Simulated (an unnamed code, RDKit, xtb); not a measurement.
# C3H9GeNO2: ranking a sample of isomers, part 2 of 2

A sample of isomers of C3H9GeNO2 is drawn. Aim: find which of them has the lowest free energy at 298.15 K, then its properties. The sample is small against all isomers, and the most stable one of this formula need not be in it.

xtb, the unnamed code and PySCF; isolated molecules. The steps go on from the part before.

## Step 10: c671d at MP2/def2-TZVPP

File input.yaml:

```yaml
crystal:
  periodic: [false, false, false]
  atoms:
    - symbol: C
      position_ang: [2.811426, 1.812685, -0.199223]
    - symbol: C
      position_ang: [-0.232319, -1.161471, -0.343385]
    - symbol: C
      position_ang: [-0.392303, -1.168454, -1.855653]
    - symbol: Ge
      position_ang: [1.537761, -0.625812, 0.263642]
    - symbol: N
      position_ang: [-0.041623, -0.003575, -2.459357]
    - symbol: O
      position_ang: [1.638544, 1.063269, -0.352565]
    - symbol: O
      position_ang: [-0.816758, -2.133417, -2.456263]
    - symbol: H
      position_ang: [2.659846, 2.803783, -0.655299]
    - symbol: H
      position_ang: [3.682435, 1.342328, -0.694931]
    - symbol: H
      position_ang: [3.071493, 1.970959, 0.864645]
    - symbol: H
      position_ang: [2.689468, -1.435155, -0.366053]
    - symbol: H
      position_ang: [1.666018, -0.586397, 1.799943]
    - symbol: H
      position_ang: [-0.936586, -0.438528, 0.100269]
    - symbol: H
      position_ang: [-0.485266, -2.162740, 0.028830]
    - symbol: H
      position_ang: [0.451707, 0.723476, -1.944765]
    - symbol: H
      position_ang: [-0.087456, 0.031318, -3.469077]
basis:
  gaussian:
    orbitals: def2-TZVPP
correlation:
  method: mp2
  frozen_orbitals: {"N": 1, Ge: 9, H: 0, C: 1, O: 1}
```

Started as:

```console
$ dft run input.yaml --threads 4 --pin off --max-ram 7830MiB --events-out events.jsonl --progress --plain --runs-dir runs
```

The program printed:

```text
Warning: RAYON_NUM_THREADS=4 ignored (pool sized by the plan → 4); use --threads N
Functional definition: HF
  name "HF"
  exchange = exact_x
  correlation = 0
2183 factors; integrals over basis functions are off by at most 1.2e-3 eV
mean field evaluation 1: about -65261.3016 eV, gradient 5.4e1 eV
mean field evaluation 2: about -65261.6565 eV, gradient 5.4e1 eV
mean field evaluation 4: about -65267.8330 eV, gradient 6.2e0 eV
mean field evaluation 8: about -65267.9543 eV, gradient 5.6e-1 eV
mean field evaluation 16: about -65267.9561 eV, gradient 3.0e-6 eV
mean field -65267.95613641 eV, -2398.5531478036 hartree, gradient 3.0e-6 eV, S^2 0.000000; 0 other end points of the search recorded, 0 dependent functions left out
15 core orbitals not correlated: weight in the atoms' cores, before any rotation towards them, 1.000 or more for the frozen orbitals, at most 0.000 for the correlated occupied ones
reference -65267.95613641 eV, -2398.5531478036 hartree; 26, 26 occupied and 319, 319 virtual orbitals, 2183 factors
second order -39.22180508 eV of doubles, -0.00000000 eV of singles
Total energy: -65307.17794149 eV, -2399.9945225548 hartree
```

Wall time 9.3 s (4 threads of Arm Neoverse V2, shared host); peak memory 1.4 GiB.

## Step 11: c672a at CCSD(T)/def2-SVP

File input.yaml:

```yaml
crystal:
  periodic: [false, false, false]
  atoms:
    - symbol: C
      position_ang: [-2.387589, -0.252152, 1.059263]
    - symbol: C
      position_ang: [1.080626, -1.310145, -0.800324]
    - symbol: C
      position_ang: [1.745600, 0.004627, -0.375807]
    - symbol: Ge
      position_ang: [-0.697631, 0.596693, -1.089250]
    - symbol: "N"
      position_ang: [-2.221291, 0.514561, -0.151735]
    - symbol: O
      position_ang: [-0.067963, -1.013326, -1.561723]
    - symbol: O
      position_ang: [0.736795, 0.936425, -0.064554]
    - symbol: H
      position_ang: [-3.394528, -0.699335, 1.113866]
    - symbol: H
      position_ang: [-1.671974, -1.088116, 1.070692]
    - symbol: H
      position_ang: [-2.223146, 0.333575, 1.982658]
    - symbol: H
      position_ang: [-2.915853, 1.233763, -0.313937]
    - symbol: H
      position_ang: [-0.885358, 1.534381, -2.283940]
    - symbol: H
      position_ang: [0.801354, -1.897176, 0.097453]
    - symbol: H
      position_ang: [1.771153, -1.925398, -1.400727]
    - symbol: H
      position_ang: [2.390915, -0.146219, 0.505506]
    - symbol: H
      position_ang: [2.384551, 0.385871, -1.197724]
basis:
  gaussian:
    orbitals: def2-SVP
correlation:
  method: ccsd_t
  frozen_orbitals: {"N": 1, Ge: 9, H: 0, C: 1, O: 1}
```

Started as:

```console
$ dft run input.yaml --threads 4 --pin off --max-ram 7830MiB --events-out events.jsonl --progress --plain --runs-dir runs
```

The program printed, shortened:

```text
Warning: RAYON_NUM_THREADS=4 ignored (pool sized by the plan → 4); use --threads N
Functional definition: HF
  name "HF"
[...]
1621 factors; integrals over basis functions are off by at most 1.4e-3 eV
[...]
mean field -65250.37849955 eV, -2397.9071815634 hartree, gradient 9.1e-6 eV, S^2 0.000000; 0 other end points of the search recorded, 0 dependent functions left out
15 core orbitals not correlated: weight in the atoms' cores, before any rotation towards them, 1.000 or more for the frozen orbitals, at most 0.000 for the correlated occupied ones
reference -65250.37849955 eV, -2397.9071815634 hartree; 26, 26 occupied and 120, 120 virtual orbitals, 1621 factors
second order -32.07583192 eV of doubles, -0.00000000 eV of singles
cycle   1  -32.37580532 eV  change   -3.0e-1 eV  update   1.3e-1
[...]
cycle   9  -33.43066374 eV  change   -5.0e-6 eV  update   2.6e-5
perturbative correction -0.96744436 eV, -0.0355529245 hartree
Total energy: -65284.77660765 eV, -2399.1712887202 hartree
```

Run time: 53 s. Hardware: 4 threads of Arm Neoverse V2, shared host; peak memory 1.8 GiB.

## Step 12: Putting it together

Energies in kcal/mol from c672a; G adds the thermal terms to the CCSD(T)/def2-SVP + MP2/def2-TZVPP - MP2/def2-SVP energy. The columns left of the relaxed level are at the tight-binding geometries.

```tsv
label	SMILES	spin	GFN2-xTB	HF/STO-3G	r2SCAN-D4/def2-SVP	PBE0-D3(BJ)/def2-SVP	HF/def2-SVP	MP2/def2-SVP	CCSD(T)/def2-SVP + MP2/def2-TZVPP - MP2/def2-SVP	G	share at equilibrium	T1
c672a	C[NH][GeH]1[O]CC[O]1	singlet	0.0	0.0	0.0	0.0	0.0	0.0	0.0	0.0	53.2 %	0.012
c671d	C[O][GeH2][CH2]C(N)=O	singlet	12.3	44.7	-0.5	-1.9	-0.6	-0.2	4.5	0.1	46.8 %	0.013
c982c	CCO[C](=O)[GeH2][NH2]	singlet	18.5	33.6	9.7	11.3	12.3	11.9	14.8	11.6	< 0.1 %	0.013
```

Lowest found: c672a, `C[NH][GeH]1[O]CC[O]1`, a singlet. Bond lengths: C2–C3 1.533 Å, C1–N5 1.443 Å, Ge4–N5 1.791 Å, C2–O6 1.410 Å, Ge4–O6 1.792 Å, C3–O7 1.408 Å, Ge4–O7 1.795 Å, C1–H8 1.103 Å, C1–H9 1.100 Å, C1–H10 1.106 Å, N5–H11 1.013 Å, Ge4–H12 1.530 Å, C2–H13 1.108 Å, C2–H14 1.103 Å, C3–H15 1.103 Å, C3–H16 1.109 Å. Some angles: C2–C3–O7 108.5°, C3–C2–O6 108.8°, C1–N5–Ge4 124.2°, N5–Ge4–O6 113.3°, N5–Ge4–O7 112.9°, O6–Ge4–O7 92.3°, C2–O6–Ge4 109.5°, C3–O7–Ge4 108.7°, C2–C3–H15 111.0°, C2–C3–H16 109.8°.

```xyz
16

C    -2.3876   -0.2522    1.0593
C     1.0806   -1.3101   -0.8003
C     1.7456    0.0046   -0.3758
Ge   -0.6976    0.5967   -1.0893
N    -2.2213    0.5146   -0.1517
O    -0.0680   -1.0133   -1.5617
O     0.7368    0.9364   -0.0646
H    -3.3945   -0.6993    1.1139
H    -1.6720   -1.0881    1.0707
H    -2.2231    0.3336    1.9827
H    -2.9159    1.2338   -0.3139
H    -0.8854    1.5344   -2.2839
H     0.8014   -1.8972    0.0975
H     1.7712   -1.9254   -1.4007
H     2.3909   -0.1462    0.5055
H     2.3846    0.3859   -1.1977
```

## Step 13: Summary of results

This closing draws on all 2 parts.

| quantity | value |
| --- | --- |
| lowest structure found | C[NH][GeH]1[O]CC[O]1, singlet |
| next finalist | C[O][GeH2][CH2]C(N)=O, singlet, 0.1 kcal/mol higher in G |
| share at equilibrium, among the finalists | 53.2 % |
| funnel | 13 starts, 12 minima at GFN2-xTB, 10 screening runs, 4 relaxed, 3 ranked |

`C[NH][GeH]1[O]CC[O]1` comes out lowest. Its margin of 0.1 kcal/mol is inside the likely error of CCSD(T)/def2-SVP + MP2/def2-TZVPP - MP2/def2-SVP with harmonic terms (about 1.5 kcal/mol), so the order of the first two is not settled. GFN2-xTB and HF/STO-3G already put its bonding pattern lowest among the structures in one piece; r2SCAN-D4/def2-SVP, PBE0-D3(BJ)/def2-SVP, HF/def2-SVP and MP2/def2-SVP favour the singlet C[O][GeH2][CH2]C(N)=O. 4 minima inside the window were never screened. The search is not exhaustive (a finite list of starts, one conformer a finalist), so a lower isomer can't be ruled out. Only 4 drawn patterns were tried, so whole families of isomers are missing, and the result ranks this sample alone. The lowest isomer need not be the one that is made and kept in a bottle, which depends on barriers.
